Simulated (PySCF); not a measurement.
# CH6ClGaSi: NMR shifts at several levels of theory, part 2 of 2

PySCF 2.14.0. Atoms count from 0.

### Step 6. Nuclear shieldings: PBE0/cc-pVDZ

Job settings and geometry (Å):

```
{"job": {"kind": "nmr", "xc": "PBE0", "basis": "cc-pVDZ", "pop": true}, "charge": 0, "multiplicity": 1}
Cl    -0.270995    -2.133076     0.257677
Si    -1.322174    -0.347182    -0.277448
C     -0.022263     0.957609    -0.173835
Ga     1.595160    -0.082315     0.416532
H     -2.428405    -0.242994     0.713696
H     -1.868658    -0.621199    -1.635081
H     -0.285731     1.728378     0.566272
H      0.151333     1.430574    -1.152262
H      1.905502    -0.138161     1.952886
H      2.595778    -0.568185    -0.689025
```

Level: GIAO PBE0/cc-pVDZ NMR shielding, non-relativistic, gas phase.

Log:

```text
coarse grid: 40160 points
cycle   1  E = -2715.6458853923  dE = -3.603e-01  |g| = 4.041e-01  |ddm| = 5.502e+00
cycle   2  E = -2715.6349365277  dE =  1.095e-02  |g| = 4.390e-01  |ddm| = 1.795e+00
cycle   3  E = -2715.6888981933  dE = -5.396e-02  |g| = 4.937e-02  |ddm| = 9.070e-01
cycle   4  E = -2715.6895925689  dE = -6.944e-04  |g| = 1.629e-02  |ddm| = 1.342e-01
cycle   5  E = -2715.6896703247  dE = -7.776e-05  |g| = 3.423e-03  |ddm| = 4.438e-02
cycle   6  E = -2715.6896737994  dE = -3.475e-06  |g| = 6.616e-04  |ddm| = 9.303e-03
final grid: 80408 points
cycle   7  E = -2715.6896700117  dE = -3.372e-08  |g| = 6.127e-04  |ddm| = 4.023e-03
cycle   8  E = -2715.6896699901  dE =  2.162e-08  |g| = 6.684e-04  |ddm| = 3.442e-03
cycle   9  E = -2715.6896701251  dE = -1.351e-07  |g| = 8.498e-05  |ddm| = 1.675e-03
cycle  10  E = -2715.6896701271  dE = -2.005e-09  |g| = 7.801e-06  |ddm| = 1.979e-04
cycle  11  E = -2715.6896701271  dE =  1.182e-11  |g| = 2.022e-06  |ddm| = 1.920e-05
converged SCF energy = -2715.6896701271

GIAO shielding tensors (ppm)
atom      isotropic    diamagn.    paramagn.     s11        s22        s33       span
  0 Cl     974.669    1149.312    -174.642    881.651    990.564   1051.792    170.142
  1 Si     406.445     880.934    -474.489    341.180    423.869    454.286    113.105
  2 C      197.274     242.091     -44.817    166.436    204.831    220.554     54.118
  3 Ga    1528.550    2638.564   -1110.014   1467.160   1468.880   1649.611    182.451
  4 H       25.662      28.446      -2.784     21.621     24.116     31.248      9.627
  5 H       25.659      28.413      -2.753     21.589     24.104     31.286      9.697
  6 H       30.479      28.547       1.931     26.699     27.015     37.722     11.023
  7 H       30.436      28.548       1.888     26.670     27.033     37.606     10.937
  8 H       25.397      28.306      -2.909     19.242     21.713     35.237     15.995
  9 H       25.398      28.293      -2.895     19.238     21.712     35.245     16.007
```

Wall time 11 s (1 thread of Arm Neoverse V2, shared host); peak memory 0.59 GiB.

This run: δ C2 -0.5, Cl0 -14, Si1 12.2, Ga3 364, H8 5.89, H4 5.63 ppm (means over like atoms).

### Step 7. NMR shieldings: PBE0/cc-pVTZ

The job, as its differences from that of step 6:

```diff
@@ -1,2 +1,2 @@
-{"job": {"kind": "nmr", "xc": "PBE0", "basis": "cc-pVDZ", "pop": true}, "charge": 0, "multiplicity": 1}
+{"job": {"kind": "nmr", "xc": "PBE0", "basis": "cc-pVTZ", "pop": true}, "charge": 0, "multiplicity": 1}
 Cl    -0.270995    -2.133076     0.257677
```

Method: GIAO PBE0/cc-pVTZ NMR shielding, non-relativistic, gas phase.

Log:

```text
coarse grid: 40160 points
cycle   1  E = -2715.7492666050  dE = -3.873e-01  |g| = 5.637e-01  |ddm| = 7.700e+00
cycle   2  E = -2715.7268403407  dE =  2.243e-02  |g| = 6.361e-01  |ddm| = 5.045e+00
cycle   3  E = -2715.8065602338  dE = -7.972e-02  |g| = 5.154e-02  |ddm| = 3.119e+00
cycle   4  E = -2715.8071826376  dE = -6.224e-04  |g| = 2.705e-02  |ddm| = 1.947e-01
cycle   5  E = -2715.8073523778  dE = -1.697e-04  |g| = 3.152e-03  |ddm| = 9.185e-02
cycle   6  E = -2715.8073548777  dE = -2.500e-06  |g| = 8.287e-04  |ddm| = 8.853e-03
final grid: 80408 points
cycle   7  E = -2715.8073297337  dE = -3.200e-08  |g| = 8.446e-04  |ddm| = 4.590e-03
cycle   8  E = -2715.8073296863  dE =  4.742e-08  |g| = 9.371e-04  |ddm| = 3.112e-03
cycle   9  E = -2715.8073299345  dE = -2.481e-07  |g| = 6.916e-05  |ddm| = 1.691e-03
cycle  10  E = -2715.8073299356  dE = -1.139e-09  |g| = 1.145e-05  |ddm| = 2.038e-04
cycle  11  E = -2715.8073299356  dE = -2.456e-11  |g| = 3.111e-06  |ddm| = 2.921e-05
converged SCF energy = -2715.8073299356

GIAO shielding tensors (ppm)
atom      isotropic    diamagn.    paramagn.     s11        s22        s33       span
  0 Cl     952.811    1148.398    -195.587    857.075    961.348   1040.010    182.935
  1 Si     350.393     884.266    -533.873    281.844    369.663    399.671    117.826
  2 C      188.755     236.855     -48.100    156.357    195.435    214.473     58.116
  3 Ga    1418.746    2637.574   -1218.829   1364.523   1365.181   1526.533    162.010
  4 H       25.548      28.224      -2.676     21.633     24.116     30.896      9.263
  5 H       25.547      28.188      -2.641     21.604     24.110     30.929      9.325
  6 H       30.423      27.975       2.449     26.612     27.014     37.644     11.032
  7 H       30.380      27.978       2.402     26.591     27.023     37.524     10.933
  8 H       25.512      28.177      -2.665     19.586     21.939     35.011     15.425
  9 H       25.513      28.160      -2.647     19.582     21.939     35.019     15.437
```

It took 30 s on 1 thread of Arm Neoverse V2, shared host; peak memory 0.93 GiB.

Key values: δ C2 -1.5, Cl0 0, Si1 9.6, Ga3 383, H8 5.78, H4 5.74 ppm (means over like atoms).

### Step 8. Shielding tensors: PBE0/aug-cc-pVDZ

The job, as its differences from that of step 7:

```diff
@@ -1,2 +1,2 @@
-{"job": {"kind": "nmr", "xc": "PBE0", "basis": "cc-pVTZ", "pop": true}, "charge": 0, "multiplicity": 1}
+{"job": {"kind": "nmr", "xc": "PBE0", "basis": "aug-cc-pVDZ", "pop": true}, "charge": 0, "multiplicity": 1}
 Cl    -0.270995    -2.133076     0.257677
```

Level: GIAO PBE0/aug-cc-pVDZ NMR shielding, non-relativistic, gas phase.

Log:

```text
coarse grid: 40160 points
cycle   1  E = -2715.6528010646  dE = -3.640e-01  |g| = 4.134e-01  |ddm| = 6.370e+00
cycle   2  E = -2715.6393510798  dE =  1.345e-02  |g| = 4.544e-01  |ddm| = 2.047e+00
cycle   3  E = -2715.6961140377  dE = -5.676e-02  |g| = 5.273e-02  |ddm| = 1.021e+00
cycle   4  E = -2715.6968969943  dE = -7.830e-04  |g| = 1.689e-02  |ddm| = 1.701e-01
cycle   5  E = -2715.6969765449  dE = -7.955e-05  |g| = 3.939e-03  |ddm| = 4.675e-02
cycle   6  E = -2715.6969810933  dE = -4.548e-06  |g| = 7.679e-04  |ddm| = 1.148e-02
final grid: 80408 points
cycle   7  E = -2715.6969773788  dE = -3.539e-08  |g| = 7.535e-04  |ddm| = 7.305e-03
cycle   8  E = -2715.6969773169  dE =  6.199e-08  |g| = 8.739e-04  |ddm| = 4.363e-03
cycle   9  E = -2715.6969775473  dE = -2.304e-07  |g| = 9.643e-05  |ddm| = 2.153e-03
cycle  10  E = -2715.6969775497  dE = -2.433e-09  |g| = 1.133e-05  |ddm| = 2.480e-04
cycle  11  E = -2715.6969775498  dE = -5.548e-11  |g| = 2.672e-06  |ddm| = 2.997e-05
converged SCF energy = -2715.6969775498

GIAO shielding tensors (ppm)
atom      isotropic    diamagn.    paramagn.     s11        s22        s33       span
  0 Cl     975.913    1149.317    -173.404    893.065    984.406   1050.268    157.203
  1 Si     412.448     890.152    -477.703    338.874    433.352    465.118    126.244
  2 C      195.684     212.944     -17.260    163.825    203.483    219.745     55.920
  3 Ga    1511.844    2636.597   -1124.753   1435.892   1461.547   1638.093    202.201
  4 H       25.539      26.816      -1.277     21.567     24.094     30.954      9.387
  5 H       25.535      26.757      -1.222     21.536     24.082     30.989      9.453
  6 H       30.524      30.438       0.086     26.836     27.115     37.620     10.784
  7 H       30.479      30.470       0.009     26.812     27.124     37.501     10.689
  8 H       25.310      27.133      -1.823     19.275     21.685     34.969     15.694
  9 H       25.310      27.125      -1.815     19.268     21.684     34.978     15.710
```

It took 18 s on 1 thread of Arm Neoverse V2, shared host; peak memory 0.86 GiB.

This run: δ C2 -0.6, Cl0 -8, Si1 4.3, Ga3 363, H8 6.09, H4 5.86 ppm (means over like atoms).

### Step 9. Nuclear shieldings: PBE0/pcSseg-0

The job, as its differences from that of step 8:

```diff
@@ -1,2 +1,2 @@
-{"job": {"kind": "nmr", "xc": "PBE0", "basis": "aug-cc-pVDZ", "pop": true}, "charge": 0, "multiplicity": 1}
+{"job": {"kind": "nmr", "xc": "PBE0", "basis": "pcSseg-0", "pop": true}, "charge": 0, "multiplicity": 1}
 Cl    -0.270995    -2.133076     0.257677
```

Level: GIAO PBE0/pcSseg-0 NMR shielding, non-relativistic, gas phase.

Log:

```text
coarse grid: 40160 points
cycle   1  E = -2712.4829430346  dE = -8.964e-01  |g| = 3.929e-01  |ddm| = 3.091e+00
cycle   2  E = -2712.4800796321  dE =  2.863e-03  |g| = 4.046e-01  |ddm| = 1.067e+00
cycle   3  E = -2712.5247374887  dE = -4.466e-02  |g| = 4.859e-02  |ddm| = 5.569e-01
cycle   4  E = -2712.5253665689  dE = -6.291e-04  |g| = 1.535e-02  |ddm| = 9.108e-02
cycle   5  E = -2712.5254320993  dE = -6.553e-05  |g| = 3.234e-03  |ddm| = 2.583e-02
cycle   6  E = -2712.5254347887  dE = -2.689e-06  |g| = 3.982e-04  |ddm| = 5.697e-03
final grid: 80408 points
cycle   7  E = -2712.5253817201  dE = -2.970e-08  |g| = 3.318e-04  |ddm| = 1.364e-03
cycle   8  E = -2712.5253817208  dE = -7.230e-10  |g| = 3.338e-04  |ddm| = 1.093e-03
cycle   9  E = -2712.5253817514  dE = -3.060e-08  |g| = 4.418e-05  |ddm| = 5.434e-04
cycle  10  E = -2712.5253817519  dE = -5.475e-10  |g| = 6.095e-06  |ddm| = 6.280e-05
converged SCF energy = -2712.5253817519

GIAO shielding tensors (ppm)
atom      isotropic    diamagn.    paramagn.     s11        s22        s33       span
  0 Cl    1077.478    1147.213     -69.734    951.560   1095.288   1185.587    234.027
  1 Si     340.428     877.960    -537.532    232.279    355.986    433.020    200.741
  2 C      196.308     258.468     -62.160    159.701    205.778    223.445     63.743
  3 Ga    1453.902    2628.481   -1174.579   1353.350   1365.656   1642.699    289.349
  4 H       26.894      27.938      -1.044     22.030     25.381     33.272     11.242
  5 H       26.895      27.933      -1.039     22.003     25.373     33.308     11.305
  6 H       32.251      31.691       0.560     28.074     28.348     40.332     12.258
  7 H       32.199      31.698       0.502     28.061     28.347     40.191     12.129
  8 H       26.347      28.370      -2.024     20.075     23.114     35.851     15.776
  9 H       26.351      28.374      -2.023     20.065     23.113     35.875     15.810
```

It took 5.5 s on 1 thread of Arm Neoverse V2, shared host; peak memory 0.43 GiB.

Key values: δ C2 -2.8, Cl0 -125, Si1 8.1, Ga3 460, H8 6.48, H4 5.94 ppm (means over like atoms).

### Step 10. Side by side: NMR shifts

Shifts (ppm), means over like atoms, with basis size and wall time:

| run | C2 | H8 | H4 | H6 | Cl0 | Si1 | Ga3 | functions | time |
| --- | --- | --- | --- | --- | --- | --- | --- | --- | --- |
| PBE0/6-31G* | -0.2 | 6.25 | 5.73 | 0.59 | -44 | 31.0 | 364 | 94 | 8.9 s |
| PBE0/def2-SVP | -1.9 | 5.80 | 5.65 | 0.76 | -25 | 5.7 | 364 | 112 | 9.6 s |
| PBE0/def2-TZVP | -1.0 | 5.92 | 5.94 | 0.82 | -2 | 6.0 | 400 | 189 | 21 s |
| PBE0/cc-pVDZ | -0.5 | 5.89 | 5.63 | 0.83 | -14 | 12.2 | 364 | 107 | 11 s |
| PBE0/cc-pVTZ | -1.5 | 5.78 | 5.74 | 0.89 | 0 | 9.6 | 383 | 225 | 30 s |
| PBE0/aug-cc-pVDZ | -0.6 | 6.09 | 5.86 | 0.89 | -8 | 4.3 | 363 | 167 | 18 s |
| PBE0/pcSseg-0 | -2.8 | 6.48 | 5.94 | 0.61 | -125 | 8.1 | 460 | 72 | 5.5 s |

### Step 11. Results

This closing draws on all 2 parts.

| quantity | value |
| --- | --- |
| point group | Cs |
| rotational constants (main isotopes) | 4.00, 1.92, 1.36 GHz |
| ¹³C shifts against TMS (PBE0/6-31G*) | -0.2 ppm |
| ¹H shifts against TMS (PBE0/6-31G*, means over atoms taken as alike) | 6.25, 5.73, 0.59 ppm |
| ³⁵Cl shifts against HCl (PBE0/6-31G*) | -44 ppm |
| ²⁹Si shifts against TMS (PBE0/6-31G*) | 31.0 ppm |
| ⁷¹Ga shifts against GaH4- (PBE0/6-31G*) | 364 ppm |
| range of the shift of Cl0 | -125 to 0 ppm |

Single values in the summary come from the first sound run of each kind (PBE0/6-31G*), which need not be the best level. The start of the PBE0/def2-SVP relaxation was shaken at random by about 0.01 Å, so part of the energy gained, and of the first lengths quoted, undoes that. Over 8 steps the energy fell by 0.308 eV; of the close pairs, Cl0–Ga3 changed most, 2.367 to 2.777 Å. The frame itself reshapes: Cl0···Ga3 goes from 2.37 to 2.78 Å. At PBE0/6-31G*: Shielding is most anisotropic at Cl0 (span 188 ppm, paramagnetic term -175 ppm). In ppm, Cl0 moves most: its shift spreads over 125 ppm, from -125 (PBE0/pcSseg-0) to 0 (PBE0/cc-pVTZ). Spin-orbit coupling is left out, which matters for shieldings and couplings at and beside the heavy atoms.
